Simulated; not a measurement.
# Na4Fe4As4 slab: single point

The task, for Na4Fe4As4 slab: 6 runs in a chain (single point).

Method: DFT PBE, scalar-relativistic, plane waves, PAW.

### 1 The system as given

It takes space group P4/nmm (No. 129, tetragonal). The conventional cell has a = 3.950 Å, b = 3.950 Å, c = 24.020 Å, α = 90.00°, β = 90.00°, γ = 90.00°. Around Na (site symmetry 4mm) lie 4 As at 2.99 Å and 4 Fe at 3.18 Å. Around As (site symmetry 4mm) lie 4 Fe at 2.44 Å and 4 Na at 2.99 Å. Fe (site symmetry 2mm) has 4 As at 2.44 Å and 4 Fe at 2.79 Å as nearest neighbours. As (site symmetry 4mm) has 4 Fe at 2.44 Å and 5 Na at 2.99 to 3.12 Å as nearest neighbours. Around Na (site symmetry 4mm) lie 5 As at 2.99 to 3.12 Å and 4 Fe at 3.18 Å.

Structure file:

```cif
data_structure
_symmetry_space_group_name_H-M 'P 1'
_symmetry_Int_Tables_number 1
_cell_length_a 3.9500
_cell_length_b 3.9500
_cell_length_c 24.0200
_cell_angle_alpha 90.000
_cell_angle_beta 90.000
_cell_angle_gamma 90.000
_cell_volume 374.77
loop_
_atom_site_label
_atom_site_type_symbol
_atom_site_fract_x
_atom_site_fract_y
_atom_site_fract_z
_atom_site_occupancy
Na1 Na 0.00000 0.50000 0.24979 1
As1 As 0.50000 0.00000 0.29392 1
Fe1 Fe 0.00000 0.00000 0.35346 1
Fe2 Fe 0.50000 0.50000 0.35346 1
As2 As 0.00000 0.50000 0.41299 1
Na2 Na 0.50000 0.00000 0.45712 1
Na3 Na 0.00000 0.50000 0.54288 1
As3 As 0.50000 0.00000 0.58701 1
Fe3 Fe 0.00000 0.00000 0.64654 1
Fe4 Fe 0.50000 0.50000 0.64654 1
As4 As 0.00000 0.50000 0.70608 1
Na4 Na 0.50000 0.00000 0.75021 1
```

### 2 Single point: Na4Fe4As4 slab, no spin

The cell repeats along c, and a dipole correction in the vacuum removes the field between the copies.

Contents of input.yaml:

```yaml
crystal:
  lattice:
    - [3.95, 0.0, 0.0]
    - [0.0, 3.95, 0.0]
    - [0.0, 0.0, 24.02]
  atoms:
    - { symbol: Na, position: [0.0, 0.5, 0.2497918401] }
    - { symbol: As, position: [0.5, 0.0, 0.2939217319] }
    - { symbol: Fe, position: [0.0, 0.0, 0.3534554538] }
    - { symbol: Fe, position: [0.5, 0.5, 0.3534554538] }
    - { symbol: As, position: [0.0, 0.5, 0.4129891757] }
    - { symbol: Na, position: [0.5, 0.0, 0.4571190674] }
    - { symbol: Na, position: [0.0, 0.5, 0.5428809326] }
    - { symbol: As, position: [0.5, 0.0, 0.5870108243] }
    - { symbol: Fe, position: [0.0, 0.0, 0.6465445462] }
    - { symbol: Fe, position: [0.5, 0.5, 0.6465445462] }
    - { symbol: As, position: [0.0, 0.5, 0.7060782681] }
    - { symbol: Na, position: [0.5, 0.0, 0.7502081599] }
scf:
  occupations: { method: gaussian, width: 0.05 }
output:
  forces: true
  stress: false
kpoints:
  mp_grid: { grid: [10, 10, 1] }
efield:
  axis: 3
  dipole_correction: true
```

The run is started by

```sh
$ dft run input.yaml --threads 4 --pin off --max-ram 8192MiB --backend cpu --events-out ev --progress --plain --runs-dir out
```

Output, cut to the lines that bear on the results:

```text
Warning: RAYON_NUM_THREADS=4 ignored (pool sized by the plan → 4); use --threads N
[...]
Pseudopotentials: kind: paw
Pseudopotential: Na, paw, valence charge 9, recommended cutoff 420 eV (normal), Na.paw
Pseudopotential: As, paw, valence charge 15, recommended cutoff 420 eV (normal), As.paw
Pseudopotential: Fe, paw, valence charge 16, recommended cutoff 420 eV (normal), Fe.paw
Functional definition: PBE
[...]
Crystal: 12 atoms, lattice volume = 374.772 Å³
Basis set: ecut = 420 eV, 7369 PW (Γ), exchange–correlation on 54×54×324 points (8 copies of the dense FFT grid, shifted against one another)
Bands: 92, of which v1, the nominal top of the filled ones, is band 80 counted from 1 (79 counted from 0)
Symmetry: 8 space group operations
k-points: 21 of 100
[...]
SCF iter   1: F=—  HF=-43294.549753 eV  |F-HF|=—  |Δ(HF+E_count)|=         —  Δρ=3.15e-3  dr2=1.29e-1  ethr=1.77e-3  p=0.000 e·Å  D=2.05e-13 V/Å  ΔV_dip=-0.00 eV  dr2_dipole=1.28e-6  V_vac-E_F(+/−)=2.31/2.31 eV  ⟨swp⟩=6.8  Hψ=6917  notcnv=0  defer=1
[...]
SCF iter  10: F=-43294.541032 eV  HF=-43294.541032 eV  |F-HF|=3.13e-10  |Δ(HF+E_count)|=   4.31e-9  Δρ=1.91e-6  dr2=1.37e-8  ethr=6.25e-11  p=0.000 e·Å  D=7.00e-7 V/Å  ΔV_dip=-0.00 eV  dr2_dipole=2.90e-11  V_vac-E_F(+/−)=1.96/1.96 eV  ⟨swp⟩=4.1  Hψ=6019  notcnv=0
WARN: efield: at this solve's end the planar-averaged density reaches 1.82e-4 e/Å³ inside the ramp window [0.9084, 0.0916] (bound 1e-5 e/Å³); the window's nearer edge stands 3.80 Å from this solve's nearest atom along the axis. Its work functions, free energy, forces, stress, dipole, [...]
SCF converged after 10 iterations
Free energy (F): -43294.541032 eV
[...]
E sigma→0 (E₀):  -43294.537398 eV
Entropy (-TS):   -0.007267 eV (-0.606 meV/atom)
Fermi energy:    4.841271 eV
Dipole field:    D = -0.000005 V/Å  (p = -0.000010 e·Å, saw-weighted, corrected)
Work function:   Φ+ = 1.9557 eV (in doubt: plateau slope 3.4e-2 eV/Å)   Φ− = 1.9581 eV (in doubt: plateau slope 2.7e-2 eV/Å)
Levels:          The Fermi level and band energies are counted from a zero that moves with the ramp; work functions are not
Vacuum region:   at the solve's end the planar-averaged density reaches 1.82e-4 e/Å³ inside the ramp window [0.9084, 0.0916] (bound 1e-5 e/Å³)
[...]
--- Forces (eV/Å), atoms counted from 1 ---
  atom   1  Na     0.00000000     0.00000000     0.17786157
  atom   2  As     0.00000000    -0.00000000     1.40729294
  atom   3  Fe     0.00000000    -0.00000000     0.00067672
  atom   4  Fe    -0.00000000     0.00000000     0.00067672
  atom   5  As    -0.00000000     0.00000000    -1.48592141
  atom   6  Na    -0.00000000    -0.00000000    -0.18970798
  atom   7  Na     0.00000000     0.00000000     0.18970690
  atom   8  As     0.00000000     0.00000000     1.48591852
[...]
```

It took 20 s on 4 threads of Arm Neoverse V1, shared host; peak memory 1.3 GiB.

### 3 Single point

Contents of input.yaml:

```yaml
crystal:
  lattice:
    - [3.95, 0.0, 0.0]
    - [0.0, 3.95, 0.0]
    - [0.0, 0.0, 36.02]
  atoms:
    - { symbol: Na, position: [0.0, 0.5, 0.333148251] }
    - { symbol: As, position: [0.5, 0.0, 0.3625763465] }
    - { symbol: Fe, position: [0.0, 0.0, 0.402276513] }
    - { symbol: Fe, position: [0.5, 0.5, 0.402276513] }
    - { symbol: As, position: [0.0, 0.5, 0.4419766796] }
    - { symbol: Na, position: [0.5, 0.0, 0.4714047751] }
    - { symbol: Na, position: [0.0, 0.5, 0.5285952249] }
    - { symbol: As, position: [0.5, 0.0, 0.5580233204] }
    - { symbol: Fe, position: [0.0, 0.0, 0.597723487] }
    - { symbol: Fe, position: [0.5, 0.5, 0.597723487] }
    - { symbol: As, position: [0.0, 0.5, 0.6374236535] }
    - { symbol: Na, position: [0.5, 0.0, 0.666851749] }
scf:
  occupations: { method: gaussian, width: 0.05 }
output:
  forces: true
  stress: false
kpoints:
  mp_grid: { grid: [10, 10, 1] }
efield:
  axis: 3
  dipole_correction: true
```

The run is started by

```sh
$ dft run input.yaml --threads 4 --pin off --max-ram 8192MiB --backend cpu --events-out ev --progress --plain --runs-dir out
```

Output, cut to the lines that bear on the results:

```text
Warning: RAYON_NUM_THREADS=4 ignored (pool sized by the plan → 4); use --threads N
[...]
[... 5 set-up lines as earlier in the session ...]
[...]
Crystal: 12 atoms, lattice volume = 562.002 Å³
Basis set: ecut = 420 eV, 11081 PW (Γ), exchange–correlation on 54×54×486 points (8 copies of the dense FFT grid, shifted against one another)
Bands: 92, of which v1, the nominal top of the filled ones, is band 80 counted from 1 (79 counted from 0)
[... 1 set-up line as earlier in the session ...]
k-points: 21 of 100
[...]
SCF converged after 10 iterations
Free energy (F): -43294.540904 eV
[...]
E sigma→0 (E₀):  -43294.537259 eV
Entropy (-TS):   -0.007290 eV (-0.607 meV/atom)
Fermi energy:    2.573462 eV
Dipole field:    D = -0.000069 V/Å  (p = -0.000214 e·Å, saw-weighted, corrected)
Work function:   Φ+ = 1.9675 eV   Φ− = 1.9650 eV
Levels:          The Fermi level and band energies are counted from a zero that moves with the ramp; work functions are not
[...]
--- Forces (eV/Å), atoms counted from 1 ---
  atom   1  Na     0.00000000     0.00000000     0.17778787
  atom   2  As     0.00000000     0.00000000     1.40697436
  atom   3  Fe     0.00000000     0.00000000     0.00067380
  atom   4  Fe    -0.00000000     0.00000000     0.00067380
  atom   5  As    -0.00000000     0.00000000    -1.48543555
  atom   6  Na     0.00000000     0.00000000    -0.18966255
  atom   7  Na     0.00000000     0.00000000     0.18961778
  atom   8  As    -0.00000000     0.00000000     1.48534550
[...]
```

It took 29 s on 4 threads of Arm Neoverse V1, shared host; peak memory 1.7 GiB.

### 4 Single point: mesh 2×2×1

Contents of input.yaml:

```yaml
crystal:
  lattice:
    - [3.95, 0.0, 0.0]
    - [0.0, 3.95, 0.0]
    - [0.0, 0.0, 30.02]
  atoms:
    - { symbol: Na, position: [0.0, 0.5, 0.2998001332] }
    - { symbol: As, position: [0.5, 0.0, 0.3351099267] }
    - { symbol: Fe, position: [0.0, 0.0, 0.3827448368] }
    - { symbol: Fe, position: [0.5, 0.5, 0.3827448368] }
    - { symbol: As, position: [0.0, 0.5, 0.4303797468] }
    - { symbol: Na, position: [0.5, 0.0, 0.4656895403] }
    - { symbol: Na, position: [0.0, 0.5, 0.5343104597] }
    - { symbol: As, position: [0.5, 0.0, 0.5696202532] }
    - { symbol: Fe, position: [0.0, 0.0, 0.6172551632] }
    - { symbol: Fe, position: [0.5, 0.5, 0.6172551632] }
    - { symbol: As, position: [0.0, 0.5, 0.6648900733] }
    - { symbol: Na, position: [0.5, 0.0, 0.7001998668] }
scf:
  occupations: { method: gaussian, width: 0.05 }
output:
  forces: true
  stress: false
  write_density: true
  write_potential: true
  elf: true
  volumetric_format: npy
kpoints:
  mp_grid: { grid: [2, 2, 1] }
efield:
  axis: 3
  dipole_correction: true
```

The run is started by

```sh
$ dft run input.yaml --threads 4 --pin off --max-ram 8192MiB --backend cpu --events-out ev --progress --plain --runs-dir out
```

Output, cut to the lines that bear on the results:

```text
Warning: RAYON_NUM_THREADS=4 ignored (pool sized by the plan → 4); use --threads N
[...]
[... 5 set-up lines as earlier in the session ...]
[...]
Crystal: 12 atoms, lattice volume = 468.387 Å³
Basis set: ecut = 420 eV, 9221 PW (Γ), exchange–correlation on 54×54×432 points (8 copies of the dense FFT grid, shifted against one another)
Bands: 96, of which v1, the nominal top of the filled ones, is band 80 counted from 1 (79 counted from 0)
[... 1 set-up line as earlier in the session ...]
k-points: 3 of 4
[...]
SCF iter   1: F=—  HF=-43294.776900 eV  |F-HF|=—  |Δ(HF+E_count)|=         —  Δρ=7.18e-3  dr2=1.78e-1  ethr=1.77e-3  p=0.000 e·Å  D=1.05e-13 V/Å  ΔV_dip=-0.00 eV  dr2_dipole=3.64e-7  V_vac-E_F(+/−)=2.18/2.18 eV  ⟨swp⟩=6.3  Hψ=1034  notcnv=0  defer=2
[...]
WARN: The output density's exchange-correlation potential varies sharply where the density is thin. Do not read a vacuum level from v_tot or v_xc, or from such a field of the output density. On a cell that repeats whose density bears no net charge and no dipole along the vacuum's axis use [...]
SCF converged after 12 iterations
Free energy (F): -43294.729125 eV
[...]
E sigma→0 (E₀):  -43294.716996 eV
Entropy (-TS):   -0.024258 eV (-2.022 meV/atom)
Fermi energy:    3.250188 eV
Dipole field:    D = 0.000038 V/Å  (p = 0.000099 e·Å, saw-weighted, corrected)
Work function:   Φ+ = 2.5218 eV   Φ− = 2.5230 eV
Levels:          The Fermi level and band energies are counted from a zero that moves with the ramp; work functions are not
[...]
--- Forces (eV/Å), atoms counted from 1 ---
  atom   1  Na    -0.00000000     0.00000000    -0.00446818
  atom   2  As     0.00000000     0.00000000     1.75891490
  atom   3  Fe    -0.00000000     0.00000000     0.08749568
  atom   4  Fe     0.00000000     0.00000000     0.08749568
  atom   5  As     0.00000000     0.00000000    -1.95071194
  atom   6  Na    -0.00000000     0.00000000    -0.14967539
  atom   7  Na    -0.00000000     0.00000000     0.14965509
  atom   8  As    -0.00000000     0.00000000     1.95067855
[...]
--- Band table (eV) ---
[...]
```

Wall time 4.1 s (4 threads of Arm Neoverse V1, shared host); peak memory 0.95 GiB.

Density in a lattice plane of the grid's cell (edges 3.95 and 30.02 Å, at 0.000 of the third edge), which holds As and Fe and Na.

Ten even steps from ' ' (0.00 e/Å³) to '@' (19.97 e/Å³):
```
            
            
            
            
            
      @@    
            
--          
      ..    
            
      --    
--          
      ==    
            
            
            
            
            
            
            
```
Columns run along the first of these edges and rows up along the second, over one cell in 6 and 20 even steps from the bottom left corner. Atoms in the plane (fractional): As at (0.50, 0.34), Fe at (0.00, 0.38), Na at (0.50, 0.47), As at (0.50, 0.57), Fe at (0.00, 0.62), Na at (0.50, 0.70).

ELF in the same plane.

Values, 12 rows by 6 columns:
```
0.00 0.00 0.00 0.00 0.00 0.00
0.35 0.34 0.29 0.26 0.29 0.34
0.11 0.08 0.02 0.01 0.02 0.08
0.21 0.16 0.03 0.06 0.03 0.16
0.17 0.39 0.59 0.22 0.59 0.39
0.08 0.08 0.04 0.05 0.04 0.08
0.17 0.13 0.15 0.10 0.15 0.13
0.21 0.55 0.53 0.25 0.53 0.55
0.11 0.18 0.34 0.41 0.34 0.18
0.35 0.34 0.37 0.41 0.37 0.34
0.00 0.00 0.00 0.00 0.00 0.00
0.00 0.00 0.00 0.00 0.00 0.00
```
Columns run along the first of these edges and rows up along the second, over one cell in 6 and 12 even steps from the bottom left corner. Atoms in the plane (fractional): As at (0.50, 0.34), Fe at (0.00, 0.38), Na at (0.50, 0.47), As at (0.50, 0.57), Fe at (0.00, 0.62), Na at (0.50, 0.70).

Both are smooth fields of the valence electrons: close to the nuclei they are not physical.

Outside the cores ELF peaks at 0.84 beside As, off the lines to its neighbours, 1.3 Å from As; 0.83 on the As–Na line, 1.4 Å from As.

### 5 Single point: mesh 4×4×1

Changes to input.yaml since step 4:

```diff
@@ -23,8 +23,4 @@
   stress: false
-  write_density: true
-  write_potential: true
-  elf: true
-  volumetric_format: npy
 kpoints:
-  mp_grid: { grid: [2, 2, 1] }
+  mp_grid: { grid: [4, 4, 1] }
 efield:
```

The run is started by

```sh
$ dft run input.yaml --threads 4 --pin off --max-ram 8192MiB --backend cpu --events-out ev --progress --plain --runs-dir out
```

Output, cut to the lines that bear on the results:

```text
Warning: RAYON_NUM_THREADS=4 ignored (pool sized by the plan → 4); use --threads N
[...]
[... 5 set-up lines as earlier in the session ...]
[...]
Crystal: 12 atoms, lattice volume = 468.387 Å³
Basis set: ecut = 420 eV, 9221 PW (Γ), exchange–correlation on 54×54×432 points (8 copies of the dense FFT grid, shifted against one another)
Bands: 92, of which v1, the nominal top of the filled ones, is band 80 counted from 1 (79 counted from 0)
[... 1 set-up line as earlier in the session ...]
k-points: 6 of 16
[...]
SCF converged after 10 iterations
Free energy (F): -43294.627683 eV
[...]
E sigma→0 (E₀):  -43294.626062 eV
Entropy (-TS):   -0.003242 eV (-0.270 meV/atom)
Fermi energy:    3.516575 eV
Dipole field:    D = 0.000007 V/Å  (p = 0.000017 e·Å, saw-weighted, corrected)
Work function:   Φ+ = 2.0041 eV   Φ− = 2.0044 eV
Levels:          The Fermi level and band energies are counted from a zero that moves with the ramp; work functions are not
[...]
--- Forces (eV/Å), atoms counted from 1 ---
  atom   1  Na    -0.00000000     0.00000000     0.14929142
  atom   2  As    -0.00000000     0.00000000     1.49819252
  atom   3  Fe    -0.00000000     0.00000000     0.00182198
  atom   4  Fe     0.00000000     0.00000000     0.00182198
  atom   5  As     0.00000000     0.00000000    -1.55396106
  atom   6  Na    -0.00000000     0.00000000    -0.19476810
  atom   7  Na     0.00000000     0.00000000     0.19476804
  atom   8  As     0.00000000     0.00000000     1.55395825
[...]
```

It took 5.8 s on 4 threads of Arm Neoverse V1, shared host; peak memory 1.1 GiB.

### 6 Single point: mesh 6×6×1

Changes to input.yaml since step 5:

```diff
@@ -24,3 +24,3 @@
 kpoints:
-  mp_grid: { grid: [4, 4, 1] }
+  mp_grid: { grid: [6, 6, 1] }
 efield:
```

The run is started by

```sh
$ dft run input.yaml --threads 4 --pin off --max-ram 8192MiB --backend cpu --events-out ev --progress --plain --runs-dir out
```

Output, cut to the lines that bear on the results:

```text
[...]
SCF converged after 9 iterations
Free energy (F): -43294.522660 eV
[...]
E sigma→0 (E₀):  -43294.512172 eV
Entropy (-TS):   -0.020977 eV (-1.748 meV/atom)
Fermi energy:    3.510170 eV
Dipole field:    D = 0.000004 V/Å  (p = 0.000010 e·Å, saw-weighted, corrected)
Work function:   Φ+ = 1.9289 eV   Φ− = 1.9290 eV
Levels:          The Fermi level and band energies are counted from a zero that moves with the ramp; work functions are not
[...]
--- Forces (eV/Å), atoms counted from 1 ---
  atom   1  Na     0.00000000     0.00000000     0.18194013
  atom   2  As     0.00000000     0.00000000     1.43025663
  atom   3  Fe     0.00000000     0.00000000     0.00694432
  atom   4  Fe     0.00000000     0.00000000     0.00694432
  atom   5  As    -0.00000000     0.00000000    -1.52362128
  atom   6  Na    -0.00000000     0.00000000    -0.19111176
  atom   7  Na     0.00000000     0.00000000     0.19111043
  atom   8  As     0.00000000     0.00000000     1.52361901
[...]
```

It took 10 s on 4 threads of Arm Neoverse V1, shared host; peak memory 1.2 GiB.

### 7 Single point: mesh 16×16×1

Changes to input.yaml since step 6:

```diff
@@ -23,4 +23,8 @@
   stress: false
+  write_density: true
+  write_potential: true
+  elf: true
+  volumetric_format: npy
 kpoints:
-  mp_grid: { grid: [6, 6, 1] }
+  mp_grid: { grid: [16, 16, 1] }
 efield:
```

The run is started by

```sh
$ dft run input.yaml --threads 4 --pin off --max-ram 8192MiB --backend cpu --events-out ev --progress --plain --runs-dir out
```

Output, cut to the lines that bear on the results:

```text
[...]
WARN: The output density's exchange-correlation potential varies sharply where the density is thin. Do not read a vacuum level from v_tot or v_xc, or from such a field of the output density. On a cell that repeats whose density bears no net charge and no dipole along the vacuum's axis use [...]
SCF converged after 9 iterations
Free energy (F): -43294.539043 eV
[...]
E sigma→0 (E₀):  -43294.534845 eV
Entropy (-TS):   -0.008395 eV (-0.700 meV/atom)
Fermi energy:    3.478182 eV
Dipole field:    D = 0.000007 V/Å  (p = 0.000018 e·Å, saw-weighted, corrected)
Work function:   Φ+ = 1.9740 eV   Φ− = 1.9743 eV
Levels:          The Fermi level and band energies are counted from a zero that moves with the ramp; work functions are not
[...]
--- Forces (eV/Å), atoms counted from 1 ---
  atom   1  Na     0.00000000     0.00000000     0.17517807
  atom   2  As     0.00000000     0.00000000     1.41014933
  atom   3  Fe    -0.00000000     0.00000000    -0.00034869
  atom   4  Fe     0.00000000     0.00000000    -0.00034869
  atom   5  As     0.00000000     0.00000000    -1.48499850
  atom   6  Na     0.00000000     0.00000000    -0.18910638
  atom   7  Na     0.00000000     0.00000000     0.18911580
  atom   8  As     0.00000000     0.00000000     1.48502205
[...]
--- Band table (eV; the first three rows and the last of 45) ---
[...]
```

Run time: 84 s. Hardware: 4 threads of Arm Neoverse V1, shared host; peak memory 2 GiB.

Density in a lattice plane of the grid's cell (edges 3.95 and 30.02 Å, at 0.000 of the third edge), which holds As and Fe and Na.

Values in e/Å³, 12 rows by 6 columns:
```
 0.00  0.00  0.00  0.00  0.00  0.00
 0.00  0.00  0.00  0.00  0.00  0.00
 0.01  0.00  0.01  0.00  0.01  0.00
 0.13  0.10  0.07  0.12  0.07  0.10
 0.40  0.36  1.23 10.63  1.23  0.36
 0.02  0.02  0.05  0.12  0.05  0.02
 0.40  0.19  0.08  0.05  0.08  0.19
 0.13  0.25  2.39 31.19  2.39  0.25
 0.01  0.01  0.01  0.01  0.01  0.01
 0.00  0.00  0.00  0.00  0.00  0.00
 0.00  0.00  0.00  0.00  0.00  0.00
 0.00  0.00  0.00  0.00  0.00  0.00
```
Columns run along the first of these edges and rows up along the second, over one cell in 6 and 12 even steps from the bottom left corner. Atoms in the plane (fractional): As at (0.50, 0.34), Fe at (0.00, 0.38), Na at (0.50, 0.47), As at (0.50, 0.57), Fe at (0.00, 0.62), Na at (0.50, 0.70).

ELF in the same plane.

Values, 12 rows by 6 columns:
```
0.00 0.00 0.00 0.00 0.00 0.00
0.02 0.02 0.02 0.01 0.02 0.02
0.06 0.04 0.01 0.01 0.01 0.04
0.22 0.18 0.04 0.06 0.04 0.18
0.19 0.39 0.59 0.22 0.59 0.39
0.05 0.06 0.03 0.05 0.03 0.06
0.19 0.15 0.16 0.10 0.16 0.15
0.22 0.54 0.53 0.26 0.53 0.54
0.06 0.14 0.37 0.47 0.37 0.14
0.02 0.02 0.03 0.03 0.03 0.02
0.00 0.00 0.00 0.00 0.00 0.00
0.00 0.00 0.00 0.00 0.00 0.00
```
Columns run along the first of these edges and rows up along the second, over one cell in 6 and 12 even steps from the bottom left corner. Atoms in the plane (fractional): As at (0.50, 0.34), Fe at (0.00, 0.38), Na at (0.50, 0.47), As at (0.50, 0.57), Fe at (0.00, 0.62), Na at (0.50, 0.70).

Both are smooth fields of the valence electrons: close to the nuclei they are not physical.

Maxima of ELF outside the ion cores: 0.85 beside As, off the lines to its neighbours, 1.3 Å from As; 0.84 on the As–Na line, 1.4 Å from As.

### 8 Summary of results

| step | set | k mesh | energy above the lowest (eV) | gap on the mesh (eV) | time |
| --- | --- | --- | --- | --- | --- |
| 2 | A | 10×10×1 | 0.000 | n/a | 20 s |
| 3 | A | 10×10×1 | 0.000 | n/a | 29 s |
| 4 | B | 2×2×1 | n/a | 0.00 | 4.1 s |
| 5 | C | 4×4×1 | n/a | n/a | 5.8 s |
| 6 | D | 6×6×1 | n/a | n/a | 10 s |
| 7 | E | 16×16×1 | n/a | 0.00 | 84 s |

Energies compare only among runs of one formula, size, charge, level and basis; each such set counts from its lowest member. The letters name the sets, whose settings differ as the inputs show.

**Reading.** The final runs have no spin polarisation, so no magnetic state was tried and one may lie lower.
